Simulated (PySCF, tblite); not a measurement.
**C₄H₁₂FGeN: geometry, infrared bands and NMR shifts**

Wanted: the infrared bands and NMR shifts of C₄H₁₂FGeN (`CCC[NH][Ge@H]([CH3])[F]`), by calculation.

The runs use tblite 0.8.0 and PySCF 2.14.0, with density-fitted response routines of our own; the level of theory stands in each step. All values are computed, except where a source is named. Atoms count from 0, in the outputs and in this text.

### 1 Starting geometry

19 atoms, charge 0, multiplicity 1; geometry from: force field or distance geometry start.

Bonds of the start (Å): C0–C1 1.50, C1–C2 1.52, C2–N3 1.41, N3–Ge4 1.84, Ge4–C5 1.95, Ge4–F6 1.75, C0–H7 1.12, C0–H8 1.10, C0–H9 1.12, C1–H10 1.12, C1–H11 1.10, C2–H12 1.11, C2–H13 1.12, N3–H14 1.03, Ge4–H15 1.56, C5–H16 1.12, C5–H17 1.11, C5–H18 1.12.

### 2 Optimising the geometry with GFN2-xTB

The job: settings as JSON, then the geometry in Å.

```
{"job": {"kind": "relax", "xc": "GFN2-xTB", "basis": "xTB"}, "charge": 0, "multiplicity": 1}
C     -2.276500     0.669200     0.472500
C     -2.121700    -0.718900    -0.070300
C     -0.706400    -0.820100    -0.627900
N      0.181800    -0.538600     0.431100
Ge     1.967400    -0.601600     0.002700
C      2.710500     1.202700    -0.075000
F      2.283700    -1.499200    -1.462900
H     -1.616200     1.348800    -0.119000
H     -1.982900     0.768100     1.527100
H     -3.329700     1.038500     0.374300
H     -2.122900    -1.397300     0.822900
H     -2.893800    -1.002900    -0.800900
H     -0.535300    -1.805000    -1.101000
H     -0.658700    -0.053100    -1.441100
H     -0.086300     0.167200     1.125000
H      2.705300    -1.313500     1.174000
H      2.889500     1.490000    -1.139100
H      1.929400     1.847700     0.366900
H      3.653000     1.227400     0.533200
```

Command:

```sh
$ OMP_NUM_THREADS=1 python probes_run.py task.json out
```

The driver reads the jobs from task.json and runs them one after another.

The log of the run:

```text
step      E/eV     max force
  0    -660.70411    2.293
  1    -660.94971    1.062
  2    -661.04183    0.748
  3    -661.11908    0.595
  4    -661.16998    0.628
  5    -661.21340    0.445
  6    -661.23963    0.477
  7    -661.26287    0.354
  8    -661.28085    0.398
  9    -661.29640    0.308
 10    -661.30632    0.199
 11    -661.31341    0.211
 12    -661.31984    0.254
 13    -661.32651    0.284
 14    -661.33276    0.182
 15    -661.33754    0.173
 16    -661.34110    0.147
 17    -661.34463    0.221
 18    -661.34847    0.202
 19    -661.35220    0.151
 20    -661.35588    0.158
 21    -661.35970    0.177
 22    -661.36342    0.223
 23    -661.36644    0.161
 24    -661.36834    0.086
 25    -661.36957    0.090
 26    -661.37085    0.124
 27    -661.37246    0.149
 28    -661.37436    0.123
 29    -661.37652    0.095
 30    -661.37897    0.123
 31    -661.38162    0.155
 32    -661.38419    0.151
 33    -661.38630    0.098
 34    -661.38782    0.077
 35    -661.38913    0.106
 36    -661.39071    0.154
 37    -661.39256    0.160
 38    -661.39434    0.117
 39    -661.39578    0.099
 40    -661.39700    0.092
 41    -661.39821    0.134
 42    -661.39939    0.128
 43    -661.40019    0.074
 44    -661.40066    0.054
 45    -661.40107    0.055
 46    -661.40162    0.084
 47    -661.40233    0.095
 48    -661.40307    0.072
 49    -661.40377    0.072
 50    -661.40464    0.100
 51    -661.40596    0.162
 52    -661.40814    0.214
 53    -661.41135    0.177
 54    -661.41611    0.167
 55    -661.41786    0.122
 56    -661.42029    0.178
 57    -661.42338    0.163
 58    -661.42609    0.132
 59    -661.42816    0.121
 60    -661.43000    0.135
 61    -661.43143    0.185
 62    -661.43301    0.181
 63    -661.43470    0.108
 64    -661.43660    0.086
 65    -661.43736    0.086
 66    -661.43907    0.091
 67    -661.44041    0.091
 68    -661.44185    0.083
 69    -661.44270    0.082
 70    -661.44318    0.074
 71    -661.44364    0.060
 72    -661.44415    0.053
 73    -661.44450    0.042
 74    -661.44480    0.038
 75    -661.44504    0.037
 76    -661.44532    0.035
 77    -661.44579    0.054
 78    -661.44644    0.066
 79    -661.44729    0.071
 80    -661.44836    0.074
 81    -661.44972    0.077
 82    -661.45116    0.068
 83    -661.45245    0.089
 84    -661.45382    0.097
 85    -661.45553    0.097
 86    -661.45780    0.087
 87    -661.46025    0.100
 88    -661.46196    0.142
 89    -661.46352    0.115
 90    -661.46504    0.101
 91    -661.46696    0.100
 92    -661.46920    0.119
 93    -661.47352    0.138
 94    -661.47670    0.113
 95    -661.47864    0.167
 96    -661.48130    0.123
 97    -661.48305    0.114
 98    -661.48559    0.120
 99    -661.48782    0.141
100    -661.48960    0.110
101    -661.49090    0.101
102    -661.49279    0.082
103    -661.49457    0.077
104    -661.49593    0.073
105    -661.49672    0.066
106    -661.49762    0.069
107    -661.49853    0.067
108    -661.49955    0.083
109    -661.50093    0.103
110    -661.50265    0.122
111    -661.50499    0.131
112    -661.50723    0.137
113    -661.50964    0.092
114    -661.51117    0.088
115    -661.51260    0.084
116    -661.51365    0.086
117    -661.51487    0.100
118    -661.51591    0.105
119    -661.51707    0.094
120    -661.51820    0.077
121    -661.51919    0.076
122    -661.51991    0.058
123    -661.52043    0.035
124    -661.52080    0.038
125    -661.52099    0.034
126    -661.52119    0.023
127    -661.52132    0.027
128    -661.52144    0.034
129    -661.52161    0.036
130    -661.52181    0.032
131    -661.52202    0.028
132    -661.52218    0.030
133    -661.52230    0.027
134    -661.52240    0.023
135    -661.52250    0.020
136    -661.52260    0.021
137    -661.52268    0.025
138    -661.52277    0.028
139    -661.52286    0.026
140    -661.52297    0.026
141    -661.52308    0.026
142    -661.52320    0.023
143    -661.52333    0.025
144    -661.52346    0.025
145    -661.52358    0.025
146    -661.52369    0.026
147    -661.52384    0.031
148    -661.52404    0.032
149    -661.52437    0.049
150    -661.52468    0.049
151    -661.52493    0.045
152    -661.52514    0.040
153    -661.52535    0.035
154    -661.52556    0.045
155    -661.52578    0.031
156    -661.52603    0.029
157    -661.52616    0.034
158    -661.52641    0.045
159    -661.52668    0.043
160    -661.52709    0.068
161    -661.52704    0.102
162    -661.52790    0.048
163    -661.52829    0.034
164    -661.52890    0.096
165    -661.52939    0.047
166    -661.53011    0.063
167    -661.52990    0.317
168    -661.53227    0.064
169    -661.53398    0.116
170    -661.53106    0.501
171    -661.53532    0.184
172    -661.53597    0.209
173    -661.53598    0.389
174    -661.53692    0.255
175    -661.53730    0.269
176    -661.54254    0.327
177    -661.54560    0.356
178    -661.54937    0.245
179    -661.55115    0.360
180    -661.55895    0.226
181    -661.56243    0.245
182    -661.56614    0.306
183    -661.56946    0.176
184    -661.57415    0.136
185    -661.57827    0.213
186    -661.58306    0.220
187    -661.58913    0.198
188    -661.59189    0.294
189    -661.59613    0.222
190    -661.59855    0.199
191    -661.60051    0.160
192    -661.60229    0.162
193    -661.60449    0.102
194    -661.60792    0.091
195    -661.60926    0.112
196    -661.61048    0.075
197    -661.61180    0.104
198    -661.61370    0.114
199    -661.61565    0.122
200    -661.61718    0.093
201    -661.61804    0.050
202    -661.61855    0.053
203    -661.61898    0.048
204    -661.61939    0.031
205    -661.61956    0.035
206    -661.61972    0.027
207    -661.61990    0.029
208    -661.62010    0.025
209    -661.62025    0.037
210    -661.62044    0.040
211    -661.62061    0.040
212    -661.62077    0.029
213    -661.62090    0.023
214    -661.62101    0.024
215    -661.62111    0.028
216    -661.62125    0.027
217    -661.62140    0.027
218    -661.62154    0.029
219    -661.62164    0.025
220    -661.62175    0.030
221    -661.62191    0.038
222    -661.62220    0.046
223    -661.62266    0.053
224    -661.62327    0.062
225    -661.62387    0.052
226    -661.62433    0.044
227    -661.62465    0.046
228    -661.62498    0.040
229    -661.62541    0.051
230    -661.62572    0.046
231    -661.62598    0.038
232    -661.62615    0.029
233    -661.62627    0.020
234    -661.62635    0.027
235    -661.62639    0.021
236    -661.62643    0.019
237    -661.62647    0.021
238    -661.62649    0.019
239    -661.62652    0.014
240    -661.62653    0.010
241    -661.62655    0.011
242    -661.62657    0.012
243    -661.62659    0.011
244    -661.62661    0.010
```

Relaxation path: (not every step is listed)

```csv
step,energy from step 0 (eV),largest force (eV/Å)
0,0.0000,2.2927
1,-0.2456,1.0621
2,-0.3377,0.7484
3,-0.4150,0.5945
4,-0.4659,0.6283
5,-0.5093,0.4453
6,-0.5355,0.4772
7,-0.5588,0.3544
8,-0.5767,0.3981
31,-0.6775,0.1547
54,-0.7120,0.1671
77,-0.7417,0.0539
100,-0.7855,0.1101
123,-0.8163,0.0348
146,-0.8196,0.0262
169,-0.8299,0.1155
192,-0.8982,0.1618
215,-0.9170,0.0275
238,-0.9224,0.0187
239,-0.9224,0.0142
240,-0.9224,0.0102
241,-0.9224,0.0114
242,-0.9225,0.0124
243,-0.9225,0.0111
244,-0.9225,0.0099
```

Close pairs (by a distance rule), those that changed most:

```csv
bond,before (Å),after (Å),change (Å)
Ge4–H15,1.557,1.506,-0.051
Ge4–F6,1.747,1.793,+0.046
C2–N3,1.411,1.452,+0.042
C5–H18,1.122,1.086,-0.036
C0–H9,1.120,1.087,-0.033
N3–Ge4,1.837,1.807,-0.031
C5–H16,1.117,1.087,-0.030
C1–H10,1.122,1.093,-0.028
```

The next job starts from the end point, and lists it.

### 3 Infrared spectrum with GFN2-xTB

The job: settings as JSON, then the geometry in Å.

```
{"job": {"kind": "ir", "xc": "GFN2-xTB", "basis": "xTB"}, "charge": 0, "multiplicity": 1}
C     -2.476828    -0.538187     0.427187
C     -1.494238    -0.203890    -0.687757
C     -0.630888     1.018639    -0.360469
N      0.212126     0.862566     0.811698
Ge     1.708919    -0.147969     0.855921
C      2.762706    -0.061904    -0.803023
F      1.297126    -1.883838     1.038055
H     -3.098623     0.323639     0.663994
H     -1.942393    -0.843316     1.325070
H     -3.124900    -1.358185     0.127732
H     -0.834457    -1.059874    -0.852755
H     -2.038551    -0.003898    -1.613394
H      0.023768     1.226773    -1.211742
H     -1.274855     1.892348    -0.208964
H     -0.348240     0.831829     1.652428
H      2.363183     0.106577     2.187860
H      2.242338    -0.592678    -1.596145
H      2.911727     0.969796    -1.104604
H      3.732275    -0.529177    -0.658553
```

The log of the run:

```text
mode    cm-1     km/mol
  1      33.7      1.02
  2      51.3      2.94
  3      80.7      0.02
  4      99.4      1.56
  5     127.2      2.81
  6     162.7     12.71
  7     171.0     15.43
  8     229.6     11.99
  9     269.1      3.82
 10     347.2      8.73
 11     423.1     92.76
 12     464.5     56.40
 13     485.7     86.94
 14     571.0     18.43
 15     594.9     40.58
 16     626.9    137.42
 17     655.3    116.52
 18     778.8     77.36
 19     793.3    104.57
 20     818.1      8.07
 21     905.5      7.64
 22     921.1      4.65
 23    1033.3     33.35
 24    1092.3     11.19
 25    1119.7      5.00
 26    1136.3     55.69
 27    1205.9     12.86
 28    1252.4      3.48
 29    1308.8      7.14
 30    1315.2      2.69
 31    1341.0      1.59
 32    1353.0     39.22
 33    1413.0      2.58
 34    1440.7      1.01
 35    1447.3      2.28
 36    1473.1      0.86
 37    1478.5      0.22
 38    1499.8      1.94
 39    1508.3      2.87
 40    1934.3    396.91
 41    2917.7     53.51
 42    2945.5     43.18
 43    2964.0     52.42
 44    2974.0     43.47
 45    3016.2     13.26
 46    3021.6     52.50
 47    3023.4     40.67
 48    3029.8     10.92
 49    3037.2     15.69
 50    3041.5     32.69
 51    3404.2      1.68
```

The strongest bands and the atoms that carry them (share of the mass-weighted mode):

```csv
cm⁻¹,km/mol,atoms
423,92.8,"F6 76 %, Ge4 18 %"
464,56.4,"H14 38 %, C2 17 %, C1 11 %"
486,86.9,"N3 48 %, H14 16 %"
627,137.4,"H15 36 %, N3 17 %, H14 14 %, Ge4 12 %"
655,116.5,H15 78 %
779,77.4,"H17 47 %, C5 17 %, H16 17 %, H18 14 %"
793,104.6,"H18 35 %, H16 32 %, C5 16 %"
1934,396.9,H15 99 %
```

### 4 NMR shieldings: PBE0/pcSseg-1

The job, as its differences from that of step 3:

```diff
@@ -1,2 +1,2 @@
-{"job": {"kind": "ir", "xc": "GFN2-xTB", "basis": "xTB"}, "charge": 0, "multiplicity": 1}
+{"job": {"kind": "nmr", "xc": "PBE0", "basis": "pcSseg-1"}, "charge": 0, "multiplicity": 1}
 C     -2.476828    -0.538187     0.427187
```

With the program's defaults for keys left out, this is: GIAO PBE0/pcSseg-1 NMR shielding, non-relativistic, gas phase.

The log of the run:

```text
coarse grid: 68224 points
cycle   1  E = -2390.2815978006  dE = -2.607e-01  |g| = 1.137e+00  |ddm| = 3.780e+00
cycle   2  E = -2390.1103542669  dE =  1.712e-01  |g| = 1.536e+00  |ddm| = 1.582e+00
cycle   3  E = -2390.4270461794  dE = -3.167e-01  |g| = 2.153e-01  |ddm| = 1.062e+00
cycle   4  E = -2390.4333148626  dE = -6.269e-03  |g| = 7.389e-02  |ddm| = 1.634e-01
cycle   5  E = -2390.4341168563  dE = -8.020e-04  |g| = 1.487e-02  |ddm| = 5.424e-02
cycle   6  E = -2390.4341599010  dE = -4.304e-05  |g| = 5.439e-03  |ddm| = 1.494e-02
cycle   7  E = -2390.4341659582  dE = -6.057e-06  |g| = 8.695e-04  |ddm| = 4.828e-03
final grid: 144936 points
cycle   8  E = -2390.4341062127  dE = -5.289e-08  |g| = 9.976e-04  |ddm| = 2.451e-03
cycle   9  E = -2390.4341060498  dE =  1.628e-07  |g| = 1.325e-03  |ddm| = 1.828e-03
cycle  10  E = -2390.4341064421  dE = -3.922e-07  |g| = 1.175e-04  |ddm| = 1.026e-03
cycle  11  E = -2390.4341064448  dE = -2.750e-09  |g| = 2.820e-05  |ddm| = 1.066e-04
cycle  12  E = -2390.4341064449  dE = -1.301e-10  |g| = 3.647e-06  |ddm| = 2.080e-05
converged SCF energy = -2390.4341064449

GIAO shielding tensors (ppm)
atom      isotropic    diamagn.    paramagn.     s11        s22        s33       span
  0 C      174.834     248.221     -73.387    159.100    176.997    188.405     29.305
  1 C      153.969     250.566     -96.597    139.089    152.070    170.747     31.658
  2 C      136.344     245.800    -109.456    113.247    141.616    154.170     40.923
  3 N      204.826     328.311    -123.485    159.786    207.986    246.707     86.921
  4 Ge    1262.890    2755.605   -1492.715   1164.087   1292.365   1332.217    168.130
  5 C      188.970     253.198     -64.229    177.137    191.236    198.536     21.399
  6 F      337.792     480.247    -142.455    276.060    352.247    385.070    109.010
  7 H       31.259      29.989       1.270     27.169     28.479     38.128     10.959
  8 H       30.205      31.966      -1.761     25.081     31.228     34.306      9.225
  9 H       30.487      28.820       1.667     25.956     27.476     38.029     12.072
 10 H       30.198      34.061      -3.864     26.190     30.278     34.125      7.935
 11 H       30.311      31.804      -1.493     25.132     28.741     37.061     11.929
 12 H       28.516      33.348      -4.833     23.266     29.543     32.738      9.473
 13 H       28.860      31.435      -2.575     23.186     27.817     35.576     12.391
 14 H       29.795      35.431      -5.635     22.184     28.546     38.655     16.471
 15 H       26.242      28.265      -2.024     19.522     20.654     38.549     19.027
 16 H       30.797      32.456      -1.659     25.560     29.286     37.546     11.987
 17 H       31.320      30.237       1.083     25.921     28.582     39.458     13.537
 18 H       30.920      27.206       3.715     25.926     27.504     39.330     13.404
```

It took 71 s on 1 thread of Arm Neoverse N1, shared host; peak memory 1 GiB.

The references, computed at this level on geometries of the same kind, shield at (ppm): ¹H TMS 31.72, ¹³C TMS 186.9, ¹⁹F CFCl3 170.9, ¹⁵N NH3 267.7, ⁷³Ge GeMe4 1331. Their shielding less the atom's gives the shift. The references are single molecules in the gas phase, so shifts against H2O, NH3, PH3, H3PO4 or CFCl3 are not on the usual liquid scales and can be off by tens of ppm. Atoms listed in one row are averaged.

```csv
atoms,environment,σ (ppm),δ (ppm)
C2,sp3 CH2 bonded to N,136.3,50.6
C1,sp3 CH2,154.0,33.0
C0,methyl carbon,174.8,12.1
C5,methyl carbon bonded to Ge,189.0,-2.0
H15,"hydrogen on a germanium bonded to C, F, N",26.24,5.48
H12,hydrogen on an sp3 CH2 bonded to N,28.52,3.20
H13,hydrogen on an sp3 CH2 bonded to N,28.86,2.86
H14,"hydrogen on a nitrogen bonded to C, Ge",29.80,1.92
H10,hydrogen on an sp3 CH2,30.20,1.52
H11,hydrogen on an sp3 CH2,30.31,1.41
"H7, H8, H9",hydrogen on a methyl carbon,30.65,1.07
"H16, H17, H18",hydrogen on a methyl carbon bonded to Ge,31.01,0.70
N3,"nitrogen bonded to C, Ge, H",204.8,62.9
Ge4,"germanium bonded to C, F, N, H",1263,68
F6,fluorine bonded to Ge,337.8,-166.8
```

The run also stored atomic charges by several schemes (e):

```csv
atoms,Mulliken,IAO,Hirshfeld,ESP fit
C0,-0.29,-0.42,-0.12,-0.23
C1,-0.28,-0.26,-0.07,0.10
C2,-0.02,-0.14,-0.03,0.03
N3,-0.74,-0.64,-0.24,-0.87
Ge4,1.00,1.13,0.49,0.96
C5,-0.58,-0.70,-0.19,-0.75
F6,-0.52,-0.56,-0.29,-0.42
```

Mayer bond orders: C0–C1 1.05, C1–C2 1.03, C2–N3 0.96, N3–Ge4 0.94, Ge4–C5 1.00, Ge4–F6 0.75.

### 5 What came out

| quantity | value |
| --- | --- |
| strongest single infrared mode (GFN2-xTB) | 1934 cm⁻¹, 397 km/mol |
| zero-point energy (GFN2-xTB) | 96.3 kcal/mol |
| ¹³C shifts against TMS (PBE0/pcSseg-1) | 50.6, 33.0, 12.1, -2.0 ppm |
| ¹H shifts against TMS (PBE0/pcSseg-1, means over atoms taken as alike) | 5.48, 3.20, 2.86, 1.92, 1.52, 1.41, 1.07, 0.70 ppm |
| ¹⁵N shifts against NH3 (PBE0/pcSseg-1) | 62.9 ppm |
| ⁷³Ge shifts against GeMe4 (PBE0/pcSseg-1) | 68 ppm |
| ¹⁹F shifts against CFCl3 (PBE0/pcSseg-1) | -166.8 ppm |

In words: The optimisation took 244 steps and gained 0.923 eV; among the close pairs (by a distance rule), Ge4–H15 changed most, from 1.557 to 1.506 Å. All 51 modes are real, so the xTB geometry is a minimum. The strongest single mode, at 1934 cm⁻¹, moves mainly H15. Unscaled tight-binding wavenumbers are off by several per cent, some by more. Its intensities can rank the bands wrongly. The most deshielded carbon is C2 (sp3 CH2 bonded to N), at 50.6 ppm: pulled downfield by the heteroatom. At PBE0/pcSseg-1: Shielding is most anisotropic at Ge4 (span 168 ppm, paramagnetic term -1493 ppm). Spin-orbit coupling is left out, which matters for shieldings and couplings at and beside the heavy atoms.
